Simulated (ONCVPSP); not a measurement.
**Pseudopotential generation for O: ONCV, PBE**

Aim: build the potential from the settings below, then test how well it stands in for the atom: other configurations, scattering, ghost states and the plane-wave cutoff that it needs.

The numbers are computed with ONCVPSP 4.0.1.1 (patched build) (PBE, scalar-relativistic, spin-unpolarised reference atom).

### 1 The atom and the settings

The settings as typed:

* element: oxygen (O, Z = 8)
* type: optimised norm-conserving Vanderbilt (ONCV)
* frozen core: [He]
* valence charge: 6
* reference configuration: 2s2 2p3 (charge +1)
* partial waves: 2s: rc 0.85 bohr, ncon 4, nbas 7, qcut 8.7 1/bohr, 2 projectors, debl 3.5 Ha; 2p: rc 1.00 bohr, ncon 4, nbas 7, qcut 7.4 1/bohr, 2 projectors, debl 1.6 Ha; d scattering state at 0.08 Ha: rc 0.85 bohr, ncon 4, nbas 7, qcut 12.2 1/bohr, local
* local potential: the d channel
* core correction: Teter function, fcfact 5.75, rcfact 1.55

The outer shells as boxes (Hund's rule for the drawing; the calculation is spin-unpolarised):

```
[He] core
2s [↑↓]
2p [↑ ][↑ ][↑ ]
```

The nodes and maxima of the atom's own shells, from an earlier all-electron run, set the scale for the radii.

All-electron outer shells of the reference configuration (PBE, scalar-relativistic, ld1.x):

```tsv
shell	level (eV)	outermost node (bohr)	outermost maximum (bohr)
1s	-533.57	–	0.13
2s	-39.66	0.28	0.86
2p	-24.45	–	0.79
```

### 2 Generation

O.dat reads:

```
# ATOM AND REFERENCE CONFIGURATION
# atsym  z   nc   nv     iexc    psfile
  O 8.00    1    2        4      upf
#
#   n    l    f
    1    0    2.00
    2    0    2.00
    2    1    3.00
#
# PSEUDOPOTENTIAL AND OPTIMIZATION
# lmax
    2
#
#   l,   rc,      ep,       ncon, nbas, qcut
    0    0.85    0.00    4    7    8.70
    1    1.00    0.00    4    7    7.40
    2    0.85    0.08    4    7   12.20
#
# LOCAL POTENTIAL
# lloc, lpopt,  rc(5),   dvloc0
    2    5    0.85    0.00
#
# VANDERBILT-KLEINMAN-BYLANDER PROJECTORs
# l, nproj, debl
    0    2    3.50
    1    2    1.60
    2    0    3.70
#
# MODEL CORE CHARGE
# icmod, fcfact, rcfact
    3    5.75    1.55
#
# LOG DERIVATIVE ANALYSIS
# epsh1, epsh2, depsh
   -3.00    5.00    0.02
#
# OUTPUT GRID
# rlmax, drl
    6.00    0.01
#
# TEST CONFIGURATIONS
# ncnf
    4
# nvcnf
#   n    l    f
    2
    2    0    2.00
    2    1    4.00
#
    2
    2    0    2.00
    2    1    2.00
#
    2
    2    0    2.00
    2    1    1.00
#
    2
    2    0    0.00
    2    1    6.00
#
```

Started as:

```bash
$ oncvpsp.x < O.dat > O.out
```

What the program wrote to O.out (without the consistency checks and plot data):

```text
ONCVPSP  (Optimized Norm-Conservinng Vanderbilt PSeudopotential)
scalar-relativistic version 4.0.1.1, modified

#   n    l    f        energy (Ha)
    1    0    2.00    -1.9608191E+01
    2    0    2.00    -1.4576146E+00
    2    1    3.00    -8.9851879E-01

Reference configufation results
  iterations    21
  all-electron total energy (Ha)   -7.43980121D+01

Begin loop to  construct optimized pseudo wave functions
and semi-local pseudopoentials for all angular momenta

   Wellstate for l =  0  n =  4
     eigenvalue =   2.0424
     asymptotic potential =   2.5424
     half-point radius =  2.7094

Calculating optimized projector #   1

 for l=   0

    Fraction of norm inside rc  0.349322
    Optimizing pswf for qcut=   8.69 a_B^-1,  ecut=  37.75 Ha
    Residual kinetic energy error=  1.36D-03 Ha

    Energy error per electron        Cutoff
         Ha          eV             Ha
         0.01000     0.27211       26.98
         0.00100     0.02721       40.03
         0.00010     0.00272      140.95
         0.00001     0.00027      172.65

Calculating optimized projector #   2

 for l=   0

    Fraction of norm inside rc  0.049401
    Optimizing pswf for qcut=   8.69 a_B^-1,  ecut=  37.75 Ha
    Residual kinetic energy error=  5.58D-04 Ha

    Energy error per electron        Cutoff
         Ha          eV             Ha
         0.01000     0.27211       21.99
         0.00100     0.02721       34.79
         0.00010     0.00272       70.03
         0.00001     0.00027      206.60

   Wellstate for l =  1  n =  3
     eigenvalue =   0.7015
     asymptotic potential =   1.2015
     half-point radius =  2.3183

Calculating optimized projector #   1

 for l=   1

    Fraction of norm inside rc  0.503668
    Optimizing pswf for qcut=   7.39 a_B^-1,  ecut=  27.33 Ha
    Residual kinetic energy error=  2.41D-02 Ha

    Energy error per electron        Cutoff
         Ha          eV             Ha
         0.01000     0.27211       34.82
         0.00100     0.02721      128.61
         0.00010     0.00272      153.07
         0.00001     0.00027      212.05

Calculating optimized projector #   2

 for l=   1

    Fraction of norm inside rc  0.122530
    Optimizing pswf for qcut=   7.39 a_B^-1,  ecut=  27.33 Ha
    Residual kinetic energy error=  1.39D-02 Ha

    Energy error per electron        Cutoff
         Ha          eV             Ha
         0.01000     0.27211       28.91
         0.00100     0.02721       55.85
         0.00010     0.00272      168.95
         0.00001     0.00027      211.47

   Wellstate for l =  2  n =  3
     eigenvalue =   0.0800
     asymptotic potential =   0.5800
     half-point radius =  6.4170

Calculating optimized projector #   1

 for l=   2

    Fraction of norm inside rc  0.001572
    Optimizing pswf for qcut=  12.22 a_B^-1,  ecut=  74.71 Ha
    Residual kinetic energy error=  1.52D-07 Ha

    Energy error per electron        Cutoff
         Ha          eV             Ha
         0.01000     0.27211        3.11
         0.00100     0.02721        9.78
         0.00010     0.00272       23.23
         0.00001     0.00027       42.15

Construct Vanderbilt / Kleinmman-Bylander projectors

B matrix Hermiticity error, ll=   0
   1   2   -1.9273E-04

  Orthonormal projector coefficients  1.6029E+01  2.6104E+00

B matrix Hermiticity error, ll=   1
   1   2    9.7331E-05

  Orthonormal projector coefficients -2.7423E+01 -3.7227E+00

Model core correction analysis
  based on d2Exc/dn_idn_j

d2excae - all-electron derivatives

   -6.156343D-02   -5.487376D-02
   -5.487677D-02   -5.462991D-02

d2excps - pseudofunction derivatives with no core correction

   -6.015230D-02   -5.748615D-02
   -5.748706D-02   -5.811728D-02

rms 2nd derivative error    2.635866E-03

rmatch, rhocmatch    0.3851   10.3795

Teter function model core charge with specified parameters

d2excps - pseudofunction derivatives with core correction

   -6.008226D-02   -5.653092D-02
   -5.653275D-02   -5.612140D-02

rms 2nd derivative error    1.573756E-03

Pseudoatom total energy  -15.216001

Diagnostic tests using Vanderbilt-Kleinman-Bylander pseudopotentials
  1 or more projectors used as specified by nproj input data

   l    rcore       rmatch      e in        delta e   norm test  slope test

   0   0.8532584   0.8791652  -1.4576146  -0.0000208   1.0000572   1.0002828
   0   0.8532584   0.8791652   2.0423854   0.0000238   1.0002639   1.0002639

   1   1.0028271   1.0332751  -0.8985188  -0.0000106   1.0000478   1.0000744
   1   1.0028271   1.0332751   0.7014812  -0.0000036   1.0001585   1.0001585

   2   0.8532584   0.8791652   0.0800000   0.0000463   1.0000017   1.0000017

 Testing for bound ghosts
   n   l    E NL Schr. Eq   E Basis Diag.   E Cutoff

   1   0       -1.457635       -1.415068    256.29

   2   1       -0.898529       -0.875089    220.07

 Testing for highly-localized positive-energy ghosts
       l    <radius>/rc     E Basis Diag.   E Cutoff

Test configuration 0

   n   l     f        eae           eps        diff
   1   0  2.0000  -19.60819054
   2   0  2.0000   -1.45761465   -1.45763550   -2.08D-05
   2   1  3.0000   -0.89851879   -0.89852941   -1.06D-05

    Total energies and differences
      AE_ref= -7.43980121D+01  AE_tst= -7.43980121D+01  dif=  0.00D+00
      PS_ref= -1.52160006D+01  PS_tst= -1.52160006D+01  dif= -1.42D-14
      PSP excitation error=  1.42D-14

Test configuration 1

   n   l     f        eae           eps        diff
   1   0  2.0000  -18.91476935
   2   0  2.0000   -0.88057190   -0.88018141    3.90D-04
   2   1  4.0000   -0.33186936   -0.33225111   -3.82D-04

    Total energies and differences
      AE_ref= -7.43980121D+01  AE_tst= -7.50018258D+01  dif= -6.04D-01
      PS_ref= -1.52160006D+01  PS_tst= -1.58201725D+01  dif= -6.04D-01
      PSP excitation error=  3.58D-04

Test configuration 2

   n   l     f        eae           eps        diff
   1   0  2.0000  -20.49678569
   2   0  2.0000   -2.14418580   -2.14333667    8.49D-04
   2   1  2.0000   -1.58911092   -1.58593578    3.18D-03

    Total energies and differences
      AE_ref= -7.43980121D+01  AE_tst= -7.31637494D+01  dif=  1.23D+00
      PS_ref= -1.52160006D+01  PS_tst= -1.39829252D+01  dif=  1.23D+00
      PSP excitation error=  1.19D-03

Test configuration 3

   n   l     f        eae           eps        diff
   1   0  2.0000  -21.56493167
   2   0  2.0000   -2.92121457   -2.91618418    5.03D-03
   2   1  1.0000   -2.38713604   -2.37455548    1.26D-02

    Total energies and differences
      AE_ref= -7.43980121D+01  AE_tst= -7.11841145D+01  dif=  3.21D+00
      PS_ref= -1.52160006D+01  PS_tst= -1.20104004D+01  dif=  3.21D+00
      PSP excitation error=  8.30D-03

Test configuration 4

   n   l     f        eae           eps        diff
   1   0  2.0000  -18.96613814
   2   1  6.0000   -0.36181493   -0.36244260   -6.28D-04

    Total energies and differences
      AE_ref= -7.43980121D+01  AE_tst= -7.39016784D+01  dif=  4.96D-01
      PS_ref= -1.52160006D+01  PS_tst= -1.47235763D+01  dif=  4.92D-01
      PSP excitation error=  3.91D-03
```

It took 3.7 s on 1 thread of Neoverse-N1, shared host.

Partial waves on a coarse radial grid (AE all-electron, PS pseudo):

```
r (bohr)    2s AE   2s PS   2p AE   2p PS
   0.050  -0.3488  0.0445  0.0344  0.0146
   0.100  -0.4400  0.0925  0.1140  0.0567
   0.150  -0.3860  0.1464  0.2140  0.1218
   0.200  -0.2552  0.2074  0.3199  0.2041
   0.250  -0.0893  0.2754  0.4230  0.2985
   0.300   0.0861  0.3496  0.5182  0.4009
   0.350   0.2558  0.4290  0.6031  0.5076
   0.400   0.4111  0.5123  0.6766  0.6144
   0.450   0.5483  0.5978  0.7389  0.7159
   0.500   0.6653  0.6829  0.7902  0.8050
   0.550   0.7622  0.7637  0.8311  0.8752
   0.600   0.8399  0.8359  0.8623  0.9222
   0.650   0.8993  0.8956  0.8845  0.9452
   0.700   0.9425  0.9407  0.8986  0.9487
   0.750   0.9713  0.9708  0.9056  0.9394
   0.800   0.9876  0.9875  0.9065  0.9245
   0.850   0.9931  0.9930  0.9021  0.9091
   0.900   0.9895  0.9894  0.8931  0.8947
   0.950   0.9784  0.9784  0.8804  0.8805
   1.000   0.9611  0.9610  0.8645  0.8644
   1.050   0.9388  0.9387  0.8460  0.8460
   1.100   0.9126  0.9125  0.8255  0.8255
   1.150   0.8834  0.8833  0.8034  0.8034
   1.200   0.8519  0.8518  0.7800  0.7800
   1.250   0.8189  0.8188  0.7557  0.7557
   1.300   0.7848  0.7848  0.7308  0.7308
```

Densities times 4π (e/bohr³); a dash where the program caps the true core:

```
r (bohr)  pseudo valence  true core  model core
   0.050           1.841          –       58.37
   0.150           3.879          –       48.82
   0.250           6.705          –       33.94
   0.350           9.313       17.4       19.33
   0.450           11.12      4.022       8.797
   0.550           11.45     0.9555       3.062
   0.650           10.14     0.2299      0.7432
   0.750           8.059     0.0562       0.102
   0.850           6.162    0.01385    0.003018
   0.950           4.698   0.003446   0.0009016
   1.050           3.547  0.0008697   0.0008565
   1.150           2.644  0.0002199   5.749e-05
   1.250           1.955  5.616e-05    3.42e-05
```

### 3 Transferability, from the output's test configurations

Excitation and ionisation energies from 2s2 2p3, with the error of the potential.

```csv
valence configuration,charge,ΔE all-electron (eV),error AE − PS (meV)
2s2 2p4,0,-16.431,+9.7
2s2 2p2,+2,33.586,+32
2s2 2p1,+3,87.455,+226
2s0 2p6,0,13.506,+106
```

### 4 Scattering by logarithmic derivatives

Taken from the files of the generation run. The phase is arctan(r·R′/R) of the radial function R, unwrapped, with energies in Ha. A pole is an energy at which the radial function vanishes at the test radius. The pseudo phase is shifted by a multiple of π to meet the all-electron one at the reference energy. Levels narrower than the energy grid can be missing from the poles. The last column is the largest difference on the grid between −0.5 and +0.5 Ha.

| channel | radius (bohr) | reference (Ha) | poles AE | poles PS | window around the reference with phases within 0.05 rad (Ha) | largest difference near zero (rad) |
| --- | --- | --- | --- | --- | --- | --- |
| s | 0.86 | -1.46 | none | none | the whole range | 0.000 |
| p | 1.01 | -0.90 | 1.93 | 1.93 | the whole range | 0.000 |
| d | 0.86 | 0.08 | none | none | the whole range | 0.000 |

Phases (rad) along the scan:

```
E (Ha)    s AE    s PS    p AE    p PS
 -2.98  -0.193  -0.194   0.450   0.450
 -2.54  -0.393  -0.393   0.187   0.187
 -2.10  -0.576  -0.576  -0.145  -0.145
 -1.66  -0.736  -0.736  -0.494  -0.494
 -1.22  -0.869  -0.869  -0.790  -0.790
 -0.78  -0.979  -0.979  -1.012  -1.012
 -0.34  -1.070  -1.070  -1.171  -1.171
  0.10  -1.145  -1.145  -1.289  -1.289
  0.54  -1.208  -1.208  -1.379  -1.379
  0.98  -1.262  -1.262  -1.451  -1.451
  1.42  -1.307  -1.307  -1.510  -1.510
  1.86  -1.347  -1.347  -1.563  -1.563
  2.30  -1.381  -1.381  -1.610  -1.610
  2.74  -1.412  -1.412  -1.655  -1.656
  3.18  -1.440  -1.440  -1.700  -1.701
  3.62  -1.465  -1.465  -1.746  -1.748
  4.06  -1.488  -1.488  -1.796  -1.799
  4.50  -1.509  -1.509  -1.853  -1.857
  4.94  -1.529  -1.529  -1.920  -1.927
```

### 5 Convergence and ghost test

Read off the output, the cutoffs (Ha) at which the residual kinetic energy of the hardest occupied pseudo-wave falls to 1 and 0.1 mHa per electron: 129 Ha and 153 Ha.

The program's own ghost test: no bound ghost flagged; no localised positive-energy state flagged.

Cutoff (Ha) at which the first wave of each channel reaches a given error (Ha per electron):

```
  error      s      p     d
1.0e-02   27.0   34.8   3.1
3.2e-03   33.1  103.5   5.8
1.0e-03   40.0  128.6   9.8
3.2e-04   80.6  142.2  15.5
1.0e-04  141.0  153.1  23.2
3.2e-05  159.3  169.5  32.1
1.0e-05  172.6  212.0  42.2
```

### 6 Results

| quantity | value |
| --- | --- |
| cutoffs for 1 and 0.1 mHa per electron, occupied waves | 129 Ha and 153 Ha |
| bound ghosts | none found |
| GHOST(+) flags | none at low energy |
| largest test error (AE − PS) | +226 meV, for 2s2 2p1 |
| largest phase difference near zero energy, channels read | 0.000 rad |
| rms error of d²Exc/dn², without and with the model core | 2.64 and 1.57 mHa |

In words: The worst unpolarised test, 2s2 2p1, is off by 226 meV on 87.5 eV; by total energies transferability rates as fair for so large an energy. That test lies far up in energy; among those under 40 eV, nearer to bonding, the largest error is 106 meV. By its cutoff, 129 Ha for the looser tolerance, it is very hard. At the looser tolerance the 2p wave is the slowest; 2s needs 40 Ha. It is free of bound ghosts as far as tested. Near zero energy the phases of the channels with partial waves agree within 0.001 rad.
